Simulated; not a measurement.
# WS: a scan of the volume, part 2 of 4

Aim, for WS: follow energy and moments against volume.

DFT PBE+U, scalar-relativistic, plane waves, PAW. Earlier steps stand in the parts before.

**3. V/V0 = 0.96, start: ferromagnetic**

File input.yaml:

```yaml
crystal:
  lattice:
    - [0.0, 2.7049240099, 2.7049240099]
    - [2.7049240099, 0.0, 2.7049240099]
    - [2.7049240099, 2.7049240099, 0.0]
  atoms:
    - { symbol: W, position: [0.0, 0.0, 0.0], spin: 1.0 }
    - { symbol: S, position: [0.5, 0.5, 0.5] }
basis:
  ecutwfc: 420
kpoints:
  mp_grid: { grid: [14, 14, 14] }
hamiltonian:
  xc: pbe
  hubbard: { sites: [{ species: W, l: d, u_eff: 6.2 }] }
scf:
  occupations: { method: gaussian, width: 0.1 }
output:
  forces: true
  stress: true
  eigenvalues: true
  populations: true
  write_density: true
  write_potential: true
  elf: true
  volumetric_format: npy
magnetization:
  spin_polarized: true
```

Command:

```console
dft run input.yaml --threads 1 --pin off --max-ram 2560MiB --backend cpu --events-out ev --progress --plain --runs-dir out
```

Output:

```text
Warning: RAYON_NUM_THREADS=1 ignored (pool sized by the plan → 1); use --threads N
W: projections on atomic orbitals take those of the free atom [Kr 4d10 4f14] 5s2 5p6 5d4 6s2, of charge +0.00 (hamiltonian.pseudopotentials.projection_atoms); the dataset's partial waves leave at most 6.5e-5 of an orbital's norm unspanned inside its sphere
S: projections on atomic orbitals take those of the free atom [Ne] 3s2 3p4, of charge +0.00 (hamiltonian.pseudopotentials.projection_atoms); the dataset's partial waves leave at most 1.6e-7 of an orbital's norm unspanned inside its sphere
Engine: dft, aarch64-unknown-linux-gnu
Pseudopotentials: kind: paw
Pseudopotential: W, paw, valence charge 14, recommended cutoff 420 eV (normal), W.paw
Pseudopotential: S, paw, valence charge 6, recommended cutoff 420 eV (normal), S.paw
Functional definition: PBE
  parameter kappa = 0.804
  parameter beta = 0.06672455060314922
  exchange = pbe_x(kappa = kappa, mu = beta*pi^2/3)
  correlation = pbe_c(beta = beta)
Crystal: 2 atoms, lattice volume = 39.582 Å³
Basis set: ecut = 420 eV, 749 PW (Γ), exchange–correlation on 54×54×54 points (8 copies of the dense FFT grid, shifted against one another)
Bands: 15, of which v1, the nominal top of the filled ones, is band 10 counted from 1 (9 counted from 0)
Symmetry: 48 space group operations
Space group: Fm-3m (ITA 225), of the structure as read, at distance tolerance 3.4e-5 Å
Magnetic group: BNS 225.116 (UNI 1618), of the structure as read, at distance tolerance 3.4e-5 Å
k-points: 104 of 2744
Non-local potential: W, projectors of the file, l = 0: 3, l = 1: 2, l = 2: 2, l = 3: 1
Non-local potential: S, projectors of the file, l = 0: 2, l = 1: 2, l = 2: 2
PAW form: soft (Blöchl's): semilocal exchange-correlation on the pseudo side does not see the compensation charge
PAW one-centre angular grid: W, 590 points (default); XC on 64 Gauss nodes
PAW one-centre angular grid: S, 110 points (default); XC on 64 Gauss nodes
Initial density: superposition of atomic densities (chi_scale 0.1, normalization cell)
Starting moments: Σ|m| = 1 μB on 1 of 2 sites
Initial wavefunctions: pseudopotential atomic-orbital guess
Functional: x = pbe(κ = 0.804, μ = 0.2195149727645171), c = pbe(β = 0.06672455060314922)
iter 1 solved again at ethr=2.75e-3 eV; its pass at ethr=3.10e-3 eV (dr2=5.50e-1 eV) is discarded
SCF iter   1: F=—  HF=-11277.179689 eV  |F-HF|=—  |Δ(HF+E_count)|=         —  Δρ=3.97e-2 (↑2.84e-2 ↓3.97e-2)  dr2=5.53e-1  dr2_m=3.40e-1  M=2.427 μB ∫|m|=2.427 μB  β_m=1.00  ethr=2.75e-3  ⟨swp⟩=1.0  Hψ=22134  notcnv=0
preconditioner: auto → Kerker (q_TF=auto, 2.435 Å⁻¹)  [metal: Δε(μ)=0.003 eV  Ē_g=8.378 eV  σ=0.100 eV  W_gap=0.02  n_scr=14 (ndim 8)  ℏωp=20.4 eV  f_vac=0.000  D(μ)=2.80/eV (n_scr^D=26)]
spin=Collinear: Kerker preconditioning applied to the charge; magnetization (m = ρ↑ − ρ↓) channel mixes plain (no charge-response kernel on spin).
SCF iter   2: F=—  HF=-11278.555125 eV  |F-HF|=—  |Δ(HF+E_count)|=    1.38e0  Δρ=2.84e-2 (↑2.84e-2 ↓2.58e-2)  dr2=1.21e-1  dr2_m=2.16e-1  M=3.399 μB ∫|m|=3.422 μB  β_m=1.00  ethr=2.75e-3  ⟨swp⟩=2.5  Hψ=5451  notcnv=0
SCF iter   3: F=—  HF=-11279.694255 eV  |F-HF|=—  |Δ(HF+E_count)|=    1.14e0  Δρ=1.25e-2 (↑1.25e-2 ↓1.10e-2)  dr2=7.83e-2  dr2_m=2.97e-2  M=3.757 μB ∫|m|=3.817 μB  β_m=1.00  ethr=6.07e-4  ⟨swp⟩=3.0  Hψ=7288  notcnv=0  defer=84
SCF iter   4: F=—  HF=-11280.306745 eV  |F-HF|=—  |Δ(HF+E_count)|=   6.12e-1  Δρ=7.08e-3 (↑7.08e-3 ↓5.40e-3)  dr2=4.11e-2  dr2_m=7.09e-3  M=3.924 μB ∫|m|=4.023 μB  β_m=1.00  ethr=3.91e-4  ⟨swp⟩=2.2  Hψ=4761  notcnv=0  defer=84
SCF iter   5: F=—  HF=-11280.653630 eV  |F-HF|=—  |Δ(HF+E_count)|=   3.47e-1  Δρ=3.14e-3 (↑3.14e-3 ↓2.38e-3)  dr2=6.93e-3  dr2_m=1.56e-3  M=3.992 μB ∫|m|=4.128 μB  β_m=1.00  ethr=2.05e-4  ⟨swp⟩=2.4  Hψ=6025  notcnv=0  defer=84
SCF iter   6: F=—  HF=-11280.849164 eV  |F-HF|=—  |Δ(HF+E_count)|=   1.96e-1  Δρ=1.60e-3 (↑1.60e-3 ↓1.28e-3)  dr2=1.01e-3  dr2_m=4.53e-4  M=4.000 μB ∫|m|=4.173 μB  β_m=0.30  ethr=3.47e-5  ⟨swp⟩=2.1  Hψ=5270  notcnv=0  defer=84
Mixer restart at iter 6: flushing history
spin-set hold released at iteration 6 (site moments contracting): the magnetisation degrees of freedom join the quasi-Newton model from the next iteration; the mixer history was flushed
SCF iter   7: F=—  HF=-11280.951720 eV  |F-HF|=—  |Δ(HF+E_count)|=   1.03e-1  Δρ=2.01e-3 (↑2.01e-3 ↓1.30e-3)  dr2=1.24e-3  dr2_m=7.92e-4  M=4.000 μB ∫|m|=4.195 μB  β_m=0.65  ethr=5.05e-6  ⟨swp⟩=2.0  Hψ=4159  notcnv=0  defer=84
SCF iter   8: F=—  HF=-11281.068540 eV  |F-HF|=—  |Δ(HF+E_count)|=   1.17e-1  Δρ=1.91e-3 (↑1.91e-3 ↓8.03e-4)  dr2=2.01e-3  dr2_m=4.86e-4  M=4.000 μB ∫|m|=4.270 μB  β_m=0.82  ethr=5.05e-6  ⟨swp⟩=2.4  Hψ=6067  notcnv=0  defer=84
SCF iter   9: F=—  HF=-11281.069273 eV  |F-HF|=—  |Δ(HF+E_count)|=   7.33e-4  Δρ=3.12e-4 (↑2.64e-4 ↓3.12e-4)  dr2=8.44e-5  dr2_m=1.30e-5  M=4.000 μB ∫|m|=4.285 μB  β_m=0.91  ethr=5.05e-6  ⟨swp⟩=2.4  Hψ=5536  notcnv=0  defer=84
SCF iter  10: F=—  HF=-11281.069323 eV  |F-HF|=—  |Δ(HF+E_count)|=   5.00e-5  Δρ=8.14e-5 (↑6.90e-5 ↓8.14e-5)  dr2=7.56e-6  dr2_m=5.04e-7  M=4.000 μB ∫|m|=4.289 μB  β_m=0.96  ethr=4.22e-7  ⟨swp⟩=2.1  Hψ=4238  notcnv=0  defer=85
SCF iter  11: F=—  HF=-11281.069331 eV  |F-HF|=—  |Δ(HF+E_count)|=   7.72e-6  Δρ=1.94e-5 (↑1.86e-5 ↓1.94e-5)  dr2=6.15e-7  dr2_m=4.92e-9  M=4.000 μB ∫|m|=4.289 μB  β_m=0.98  ethr=3.78e-8  ⟨swp⟩=2.1  Hψ=4188  notcnv=0  defer=85
SCF iter  12: F=-11281.069332 eV  HF=-11281.069332 eV  |F-HF|=1.54e-8  |Δ(HF+E_count)|=   8.65e-7  Δρ=4.71e-6 (↑3.47e-6 ↓4.71e-6)  dr2=1.89e-8  dr2_m=1.52e-9  M=4.000 μB ∫|m|=4.289 μB  ethr=5.00e-10  ⟨swp⟩=8.2  Hψ=20058  notcnv=0
SCF 1 converged in 12 iterations: F = -11281.069332 eV  dr2 = 1.89e-8
Symmetry: 16 space group operations
k-points: 244 of 2744
Initial density: read from a saved state, or passed on in memory by an earlier SCF of this step, an earlier step, the calling program or the single point that the run made first
Starting moments: Σ|m| = 1 μB on 1 of 2 sites; this step starts from the density that it was given
SCF iter   1: F=—  HF=-11280.691327 eV  |F-HF|=—  |Δ(HF+E_count)|=         —  Δρ=3.33e-2 (↑3.33e-2 ↓5.06e-6)  dr2=3.17e-1  dr2_m=1.01e-1  M=4.000 μB ∫|m|=4.042 μB  ethr=5.00e-6  ⟨swp⟩=1.0  Hψ=61657  notcnv=0
preconditioner: auto → Kerker (q_TF=auto, 2.435 Å⁻¹)  [metal: Δε(μ)=0.023 eV  Ē_g=10.511 eV  σ=0.100 eV  W_gap=0.13  n_scr=14 (ndim 8)  ℏωp=20.4 eV  f_vac=0.000  D(μ)=0.23/eV (n_scr^D=0)]
spin=Collinear: Kerker preconditioning applied to the charge; magnetization (m = ρ↑ − ρ↓) channel mixes plain (no charge-response kernel on spin).
SCF iter   2: F=—  HF=-11280.983668 eV  |F-HF|=—  |Δ(HF+E_count)|=         —  Δρ=7.71e-3 (↑7.71e-3 ↓1.49e-3)  dr2=2.91e-2  dr2_m=4.01e-3  M=4.000 μB ∫|m|=4.152 μB  ethr=5.00e-6  ⟨swp⟩=1.0  Hψ=48327  notcnv=0
SCF iter   3: F=—  HF=-11281.058329 eV  |F-HF|=—  |Δ(HF+E_count)|=   7.47e-2  Δρ=1.73e-3 (↑1.73e-3 ↓1.59e-4)  dr2=6.21e-4  dr2_m=2.82e-4  M=4.000 μB ∫|m|=4.272 μB  ethr=5.00e-6  ⟨swp⟩=1.0  Hψ=22836  notcnv=0
SCF iter   4: F=—  HF=-11281.069213 eV  |F-HF|=—  |Δ(HF+E_count)|=   1.09e-2  Δρ=1.83e-4 (↑1.83e-4 ↓9.61e-5)  dr2=2.31e-5  dr2_m=3.44e-6  M=4.000 μB ∫|m|=4.290 μB  ethr=3.11e-6  ⟨swp⟩=1.0  Hψ=18751  notcnv=0
SCF iter   5: F=—  HF=-11281.069331 eV  |F-HF|=—  |Δ(HF+E_count)|=   1.18e-4  Δρ=2.69e-5 (↑2.69e-5 ↓1.72e-5)  dr2=4.85e-7  dr2_m=6.33e-8  M=4.000 μB ∫|m|=4.289 μB  ethr=1.15e-7  ⟨swp⟩=1.0  Hψ=20239  notcnv=0
SCF iter   6: F=-11281.069332 eV  HF=-11281.069332 eV  |F-HF|=3.44e-9  |Δ(HF+E_count)|=   4.21e-7  Δρ=3.59e-6 (↑3.59e-6 ↓1.36e-6)  dr2=5.37e-9  dr2_m=1.27e-9  M=4.000 μB ∫|m|=4.289 μB  ethr=5.00e-10  ⟨swp⟩=1.0  Hψ=20452  notcnv=0
the search or the solves at the SCF's close seem to have found levels that the self-consistency loop had missed (the run counts 1). By its estimate they hold under 1e-12 electrons; where the run keeps them, the occupations were computed again with them
SCF converged after 12 iterations
Magnetization: 4.0000 μB (12.0000 up, 8.0000 down)
Absolute magnetization: 4.2892 μB (∫|ρ↑−ρ↓|, with the PAW one-centre terms)
Spin contamination: 0.1087 ħ² per cell (⟨S²⟩ above its minimum at these occupations)
Per-site moments (μB) at R_I (Å): [(2.90896891152349, 1.1157811540837501), (-0.10839512430274048, 1.1157811540837501)]
Free energy (F): -11281.069332 eV
Harris-Foulkes:  -11281.069332 eV  (|F-HF|=1.54e-8)
Internal energy: -11281.067112 eV  (E = F + TS)
E sigma→0 (E₀):  -11281.068222 eV
Entropy (-TS):   -0.002219 eV (-1.110 meV/atom)
Fermi energy:    12.967265 eV
--- Per-component energies (eV) ---
  E_band       = -189.312881
  E_kinetic    = 560.057413
  E_local      = -1064.798008  (includes V_loc(G=0)·N_el)
  E_nonlocal   = 34.054166
  E_hartree    = 374.387928
  E_xc         = -362.991122
  E_vxc        = -324.993759  (∫ρ·V_xc dr)
  E_hubbard    = 2.478384  (on-site DFT+U / exact-exchange correction)
  E_vhub       = -9.601351  (the Hubbard potential's part of the band-sum identity)
  E_paw        = -9164.971952  (= ΣΔE_a)
  E_vpaw       = -132.804361  (= ΣTr[D̂ρ^β])
  E_aug_tail   = -0.000062  (compensation charges beyond the density's cutoff)
  E_ewald      = -1659.283860
  E_smearing   = -0.002219  (= −TS)
  E_closure    = 0.000000  (closes the sum)
  Σ components = -11281.069332   (vs F -11281.069332, Δ=0.00e0)
--- Forces (eV/Å), atoms counted from 1 ---
  atom   1  W     -0.00000000     0.00000000    -0.00000000
  atom   2  S      0.00000000    -0.00000000    -0.00000000
  max |Σ_I F_I| component: 7.76e-30 eV/Å
--- Stress (GPa, compression-positive) ---
        3.784579       0.000000       0.000000
       -0.000000       3.784579       0.000000
        0.000000      -0.000000       3.784579
  P = ⅓ Tr σ = 3.7846 GPa (37.846 kbar)
--- Band table (eV; the first three rows and the last of 208) ---
  k-point 0 ↑: bands = ["-61.5881", "-26.1288", "-26.1288", "-26.1288", "-2.2014", "7.5967", "7.5967", "7.5967", "9.9832", "9.9832", "10.1245", "10.1245", "10.1245", "12.6817", "20.7646"]
  k-point 1 ↑: bands = ["-61.5880", "-26.1318", "-26.1292", "-26.1292", "-2.1456", "7.4505", "7.6156", "7.6156", "9.3372", "9.3372", "9.8637", "10.9039", "10.9039", "13.1429", "20.8315"]
  k-point 2 ↑: bands = ["-61.5880", "-26.1399", "-26.1304", "-26.1304", "-1.9837", "6.9841", "7.6105", "7.6105", "8.8554", "8.8554", "9.5308", "11.8370", "11.8370", "14.0989", "20.6599"]
  k-point 103 ↓: bands = ["-60.0871", "-24.1213", "-24.1151", "-24.1048", "-0.6188", "7.8292", "8.0534", "8.2015", "15.3273", "15.9839", "17.0722", "17.2488", "18.7850", "19.6048", "21.3072"]
Occupation matrices written to <dir>
--- Löwdin populations: 2 sites ---
  site symbol       q [e]    m [muB]
     0      W     13.3678     4.1717
     1      S      6.5149    -0.2508
  spilling = 0.005863 (of n_electrons = 20.000000)
Error: SIGTERM received: cancelled ahead of the end of the searches for a lower state and the checks behind the self-consistent cycle: the result that stood is reported, with what was made of it, and may lie above the state on which the run would have ended. A resume of <dir> goes on from the state saved last, or from a result that was left at `state.next`, and makes the searches and checks that nothing else bars: give the resume the same folder of runs
Name the folder of runs with --runs-dir
```

It took 89 s on 1 thread of Arm Neoverse V2, shared host.

The SCF converged, but the job hit its time limit in the analysis after it, so its record is incomplete and it isn't used below.

(Part 2 of 4 ends here.)
